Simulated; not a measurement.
# WS: one candidate structure

Aim: relax WS from this start, FeB type (Pnma, No. 62), and see where it ends.

Method: DFT PBE, scalar-relativistic, plane waves, PAW.

1 further run of the same task is left out (set aside as unsound or not needed).

**1. Starting point**

It takes space group Pnma (No. 62, orthorhombic). The conventional cell has a = 7.321 Å, b = 3.925 Å, c = 5.400 Å, α = 90.00°, β = 90.00°, γ = 90.00°. W (site symmetry m) has 7 S at 2.82 to 2.97 Å as nearest neighbours. Around S (site symmetry m) lie 2 S at 2.35 Å and 7 W at 2.82 to 2.97 Å.

Coordinates:

```xyz
8
Lattice="7.3210 0.0000 0.0000 0.0000 3.9249 0.0000 0.0000 0.0000 5.3998" Properties=species:S:1:pos:R:3 pbc="T T T"
W     1.3178    0.9812    0.6750
W     6.0032    2.9437    4.7248
W     2.3427    2.9437    3.3749
W     4.9783    0.9812    2.0249
S     0.2636    0.9812    3.2939
S     7.0574    2.9437    2.1059
S     3.3969    2.9437    0.5940
S     3.9240    0.9812    4.8058
```

**2. Quick check of gap, pressure and forces**

Input file input.yaml:

```yaml
crystal:
  lattice:
    - [7.3209743293, 0.0, 0.0]
    - [0.0, 3.9249482028, 0.0]
    - [0.0, 0.0, 5.399801448]
  atoms:
    - { symbol: W, position: [0.18, 0.25, 0.125] }
    - { symbol: W, position: [0.82, 0.75, 0.875] }
    - { symbol: W, position: [0.32, 0.75, 0.625] }
    - { symbol: W, position: [0.68, 0.25, 0.375] }
    - { symbol: S, position: [0.036, 0.25, 0.61] }
    - { symbol: S, position: [0.964, 0.75, 0.39] }
    - { symbol: S, position: [0.464, 0.75, 0.11] }
    - { symbol: S, position: [0.536, 0.25, 0.89] }
basis:
  ecutwfc: 420
kpoints:
  mp_grid: { grid: [4, 6, 4] }
hamiltonian:
  xc: pbe
scf:
  occupations: { method: gaussian, width: 0.1 }
  lower_state_search: "off"
output:
  forces: true
  stress: true
  eigenvalues: true
```

Started as:

```console
dft run input.yaml --threads 1 --pin off --max-ram 2560MiB --backend cpu --events-out ev --progress --plain --runs-dir out
```

Log, shortened:

```text
[...]
SCF converged after 7 iterations
Free energy (F): -45132.266397 eV
[...]
E sigma→0 (E₀):  -45132.234425 eV
Entropy (-TS):   -0.063944 eV (-7.993 meV/atom)
Fermi energy:    13.138958 eV
[...]
--- Forces (eV/Å), atoms counted from 1 ---
  atom   1  W      0.12492917     0.00000000     0.15841234
  atom   2  W     -0.12492917    -0.00000000    -0.15841234
  atom   3  W     -0.12492917     0.00000000     0.15841234
  atom   4  W      0.12492917    -0.00000000    -0.15841234
  atom   5  S      1.60131851     0.00000000     3.02505524
  atom   6  S     -1.60131851    -0.00000000    -3.02505524
  atom   7  S     -1.60131851    -0.00000000     3.02505524
  atom   8  S      1.60131851     0.00000000    -3.02505524
[...]
--- Stress (GPa, compression-positive) ---
      -31.229587       0.000000       0.000000
        0.000000     -10.192974       0.000000
        0.000000       0.000000     -28.638733
  P = ⅓ Tr σ = -23.3538 GPa (-233.538 kbar)
--- Band table (eV; the first three rows and the last of 36) ---
[...]
```

It took 17 s on 1 thread of Arm Neoverse V1, shared host; peak memory 0.48 GiB.

The probe gives pressure -23.4 GPa, largest force 3.42 eV/Å, gap on this mesh none (metal). Stress or forces are large, so a loose relaxation on a coarse mesh comes first.

[end of part 1 of 3]
